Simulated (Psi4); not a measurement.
# One shape, several levels: doublet [VOF3]+

Aim: a comparison of 6 runs (U-r2SCAN/def2-SVP, U-revPBE/def2-SVP, UBHLYP/def2-SVP, UM06-2X/def2-SVP, UM06-L/def2-SVP, UPBE0/def2-SVP) of doublet [VOF3]+. 

The calculation is run with Psi4 1.11.

**1. The molecule**

The species is [VOF3]+ (5 atoms), meant as a doublet with charge +1. As SMILES of the parent species, `[O]=[V]([F])([F])[F]`. The coordinates come from a PBE0-D4/def2-TZVP relaxation. That shape belongs to the parent species and isn't relaxed for this state.

Bond lengths: O1–V2 1.541 Å, V2–F3 1.712 Å, V2–F4 1.712 Å, V2–F5 1.712 Å. Angles: O1–V2–F3 108.5°, O1–V2–F4 108.5°, O1–V2–F5 108.5°, F3–V2–F4 110.4°, F3–V2–F5 110.4°, F4–V2–F5 110.4°.

**2. A single-point energy at U-r2SCAN/def2-SVP (run 1)**

Contents of f3ov.xyz:

```xyz
5
F3OV
O      0.574800    -0.876700     1.160600
V      0.016300    -0.024400     0.004800
F     -1.387400     0.785400     0.556800
F     -0.367300    -1.064100    -1.300000
F      1.213500     1.106100    -0.463600
```

Contents of job.py:

```python
import psi4

psi4.set_memory('1600 MB')
psi4.set_num_threads(1)
psi4.set_output_file('f3ov.out', False)

with open('f3ov.xyz') as f:
    atoms = ''.join(f.readlines()[2:])
m = psi4.geometry('1 2\n' + atoms + 'symmetry c1\nno_reorient\nno_com')

psi4.set_options({
    'basis': 'def2-SVP',
    'reference': 'uks',
    'puream': True,
    'e_convergence': 1e-09,
    'd_convergence': 1e-08,
    'scf_type': 'pk',
    'dft_radial_points': 99,
    'dft_spherical_points': 590,
    'maxiter': 200,
})

result = psi4.energy("r2scan")
print(f'r2scan energy: {result:.10f} Eh')
```

Launch:

```
python job.py
```

f3ov.out:

```text
[...]
  Running in c1 symmetry.
[...]
  Nuclear repulsion =  344.146384028911825
[...]
  Multiplicity = 2
[...]
  Nalpha       = 29
  Nbeta        = 28
[...]
    Number of basis functions: 87
[...]
   @UKS iter   1: -1317.70748012564036   -2.01432e-01   7.94266e-03 DIIS/ADIIS
[...]
   @UKS iter  27: -1317.88857846444444   -7.73070e-12   6.32003e-09 DIIS
[...]
   @S^2 Observed:                7.719406243E-01
[...]
    Orbital Energies [Eh]
    ---------------------
    Alpha Occupied:
       1A   -196.917780     2A    -24.846278     3A    -24.817835
       4A    -24.817726     5A    -22.603906     6A    -19.404450
       7A    -19.096532     8A    -19.095438     9A    -19.092571
      10A     -3.030622    11A     -2.079252    12A     -2.066264
      13A     -2.062936    14A     -1.430533    15A     -1.405176
      16A     -1.400033    17A     -1.276207    18A     -0.792152
      19A     -0.760742    20A     -0.758893    21A     -0.750628
      22A     -0.744063    23A     -0.724825    24A     -0.708785
      25A     -0.700875    26A     -0.698737    27A     -0.684084
      28A     -0.676019    29A     -0.671750
    Alpha Virtual:
[...]
  @UKS Final Energy: -1317.88857846444444
   => Energetics <=
    Nuclear Repulsion Energy =            344.1463840289118252
    One-Electron Energy =               -2483.1134103938502449
    Two-Electron Energy =                 905.6040800158514230
    DFT Exchange-Correlation Energy =     -84.5256321153570980
    Empirical Dispersion Energy =           0.0000000000000000
    VV10 Nonlocal Energy =                  0.0000000000000000
    Total Energy =                      -1317.8885784644444357
[...]
 Multipole Moments:
 ------------------------------------------------------------------------------------
     Multipole            Electronic (a.u.)      Nuclear  (a.u.)        Total (a.u.)
 ------------------------------------------------------------------------------------
 L = 1.  Multiply by 2.5417464519 to convert [e a0] to [Debye]
 Dipole X            :         -0.1418674            0.1936969            0.0518296
 Dipole Y            :          0.0592348           -0.2422629           -0.1830280
 Dipole Z            :          3.0934398           -2.7703385            0.3231013
 Magnitude           :                                                    0.3749400
[...]
```

Standard output:

```text
r2scan energy: -1317.8885784644 Eh
```

Run time: 45 s. Hardware: 1 thread of Intel Xeon 6975P-C (Granite Rapids), shared host; peak memory 0.96 GiB.

**3. The energy at U-revPBE/def2-SVP (run 2)**

Contents of job.in:

```
memory 1600 MB

molecule m {
  1 2
  O      1.08621458    -1.65672289     2.19321614
  V      0.03080254    -0.04610932     0.00907069
  F     -2.62180603     1.48419090     1.05219951
  F     -0.69409641    -2.01085757    -2.45664396
  F      2.29318265     2.09022607    -0.87607703
  units bohr
  symmetry c1
  no_reorient
  no_com
}

set {
  basis                def2-SVP
  reference            uks
  puream               true
  e_convergence        1e-09
  d_convergence        1e-08
  scf_type             pk
  dft_radial_points    99
  dft_spherical_points 590
  maxiter              200
}

energy_value, wavefunction = energy("revpbe", return_wfn=True)
oeprop(wavefunction, "LOWDIN_CHARGES", "QUADRUPOLE", "MAYER_INDICES", title="REVPBE")
print_variables()
```

Launch:

```
psi4 -i job.in -o job.out -n 1
```

job.out:

```text
[...]
  Running in c1 symmetry.
[...]
  Nuclear repulsion =  344.146384054209477
[...]
  Multiplicity = 2
[...]
  Nalpha       = 29
  Nbeta        = 28
[...]
    Number of basis functions: 87
[...]
   @UKS iter   1: -1317.72142314481266   -1.65822e-01   7.36845e-03 DIIS/ADIIS
[...]
   @UKS iter  28: -1317.87471344687992   -5.45697e-12   6.76353e-09 DIIS
[...]
   @S^2 Observed:                7.619131832E-01
[...]
    Orbital Energies [Eh]
    ---------------------
    Alpha Occupied:
       1A   -196.129397     2A    -24.618072     3A    -24.595607
       4A    -24.595576     5A    -22.284865     6A    -19.185637
       7A    -18.864836     8A    -18.863597     9A    -18.860044
      10A     -2.915426    11A     -2.001925    12A     -1.991901
      13A     -1.988333    14A     -1.364389    15A     -1.344548
      16A     -1.339720    17A     -1.200208    18A     -0.751574
      19A     -0.730268    20A     -0.729325    21A     -0.720876
      22A     -0.716790    23A     -0.696384    24A     -0.676287
      25A     -0.673604    26A     -0.670933    27A     -0.659941
      28A     -0.651904    29A     -0.644652
    Alpha Virtual:
[...]
  @UKS Final Energy: -1317.87471344687992
   => Energetics <=
    Nuclear Repulsion Energy =            344.1463840542094772
    One-Electron Energy =               -2483.7552655240278909
    Two-Electron Energy =                 906.2431330248441554
    DFT Exchange-Correlation Energy =     -84.5089650019058780
    Empirical Dispersion Energy =           0.0000000000000000
    VV10 Nonlocal Energy =                  0.0000000000000000
    Total Energy =                      -1317.8747134468799231
[...]
 Multipole Moments:
 ------------------------------------------------------------------------------------
     Multipole            Electronic (a.u.)      Nuclear  (a.u.)        Total (a.u.)
 ------------------------------------------------------------------------------------
 L = 1.  Multiply by 2.5417464519 to convert [e a0] to [Debye]
 Dipole X            :         -0.1673757            0.1936969            0.0263213
 Dipole Y            :          0.1216549           -0.2422629           -0.1206080
 Dipole Z            :          2.9811632           -2.7703383            0.2108249
 Magnitude           :                                                    0.2443076
 L = 2.  Multiply by 1.3450342976 to convert [e a0^2] to [Debye ang]
 Quadrupole XX       :       -145.4526971          122.9896294          -22.4630677
 Quadrupole XY       :         -6.7361637            6.2505277           -0.4856359
[...]
```

Wall time 21 s (1 thread of Intel Xeon 6975P-C (Granite Rapids), shared host); peak memory 0.85 GiB.

Runs 3 to 5 aren't shown in full; the table further down has their settings and results.

**4. A single-point energy at UPBE0/def2-SVP (run 6)**

Contents of run_ase.py:

```python
import numpy as np
from ase.calculators.psi4 import Psi4
from ase import Atoms

mol = Atoms(['O', 'V', 'F', 'F', 'F'], positions=[
    [0.574800, -0.876700, 1.160600],
    [0.016300, -0.024400, 0.004800],
    [-1.387400, 0.785400, 0.556800],
    [-0.367300, -1.064100, -1.300000],
    [1.213500, 1.106100, -0.463600],
])
calc = Psi4(atoms=mol, method='pbe0', basis='def2-SVP', memory='1600MB', num_threads=1, charge=1, multiplicity=2, label='psi4-calc', reference='uks')
calc.psi4.set_options({'puream': True, 'e_convergence': 1e-09, 'd_convergence': 1e-08, 'scf_type': 'pk', 'dft_radial_points': 99, 'dft_spherical_points': 590, 'maxiter': 200})
mol.calc = calc

print(f'energy: {mol.get_potential_energy():.6f} eV')
```

Launch:

```
python run_ase.py
```

psi4-calc.dat:

```text
[...]
  Running in c1 symmetry.
[...]
  Nuclear repulsion =  344.146384028911825
[...]
  Multiplicity = 2
[...]
  Nalpha       = 29
  Nbeta        = 28
[...]
    Number of basis functions: 87
[...]
   @UKS iter   1: -1317.14563549274681   -2.51989e-01   9.59739e-03 DIIS/ADIIS
[...]
   @UKS iter  34: -1317.44184970769288    1.21872e-10   4.42983e-09 DIIS
[...]
   @S^2 Observed:                7.803487270E-01
[...]
    Orbital Energies [Eh]
    ---------------------
    Alpha Occupied:
       1A   -197.655555     2A    -25.129642     3A    -25.092764
       4A    -25.092690     5A    -22.892292     6A    -19.671616
       7A    -19.370100     8A    -19.368974     9A    -19.365736
      10A     -3.158450    11A     -2.189044    12A     -2.174408
      13A     -2.170756    14A     -1.506679    15A     -1.472800
      16A     -1.467185    17A     -1.358656    18A     -0.859966
      19A     -0.825122    20A     -0.819850    21A     -0.811135
      22A     -0.804368    23A     -0.784654    24A     -0.767207
      25A     -0.757970    26A     -0.753730    27A     -0.736618
      28A     -0.728313    29A     -0.724057
    Alpha Virtual:
[...]
  @UKS Final Energy: -1317.44184970769288
   => Energetics <=
    Nuclear Repulsion Energy =            344.1463840289118252
    One-Electron Energy =               -2482.1742566633247407
    Two-Electron Energy =                 884.2132168510100882
    DFT Exchange-Correlation Energy =     -63.6271939242898199
    Empirical Dispersion Energy =           0.0000000000000000
    VV10 Nonlocal Energy =                  0.0000000000000000
    Total Energy =                      -1317.4418497076926542
[...]
 Multipole Moments:
 ------------------------------------------------------------------------------------
     Multipole            Electronic (a.u.)      Nuclear  (a.u.)        Total (a.u.)
 ------------------------------------------------------------------------------------
 L = 1.  Multiply by 2.5417464519 to convert [e a0] to [Debye]
 Dipole X            :         -0.3593418            0.4215757            0.0622339
 Dipole Y            :          0.4060883           -0.6433307           -0.2372424
 Dipole Z            :         -0.3737293            0.8724382            0.4987088
 Magnitude           :                                                    0.5557585
[...]
```

Standard output:

```text
energy: -35849.418737 eV
```

Wall time 26 s (1 thread of Intel Xeon 6975P-C (Granite Rapids), shared host); peak memory 0.86 GiB.

**5. Overview of the runs**

```csv
run,level,task,energy (Eh),HOMO energy (eV),LUMO energy (eV),⟨S²⟩,wall time
1,U-r2SCAN/def2-SVP,energy,-1317.888578,-17.78,-17.07,0.772,45 s
2,U-revPBE/def2-SVP,energy,-1317.874713,-17.08,-16.94,0.762,21 s
3,UBHLYP/def2-SVP,gradient,-1317.754870,-21.15,-15.30,0.786,38 s
4,UM06-2X/def2-SVP,energy,-1317.764129,-21.13,-15.40,0.789,65 s
5,UM06-L/def2-SVP,energy,-1317.991685,-17.77,-17.20,0.774,42 s
6,UPBE0/def2-SVP,energy,-1317.441850,-19.17,-16.34,0.780,26 s
```

**6. Outcome**

| quantity | value |
| --- | --- |
| run 6: total energy | -1317.44185 Eh |
| run 6: HOMO energy (highest over α and β) | -19.17 eV |
| run 6: LUMO energy (lowest over α and β) | -16.34 eV |
| run 6: ⟨S²⟩ | 0.780 |

**Reading.** Totals of different functionals can't be ranked against each other. All runs together took 3.9 min, the longest 65 s.
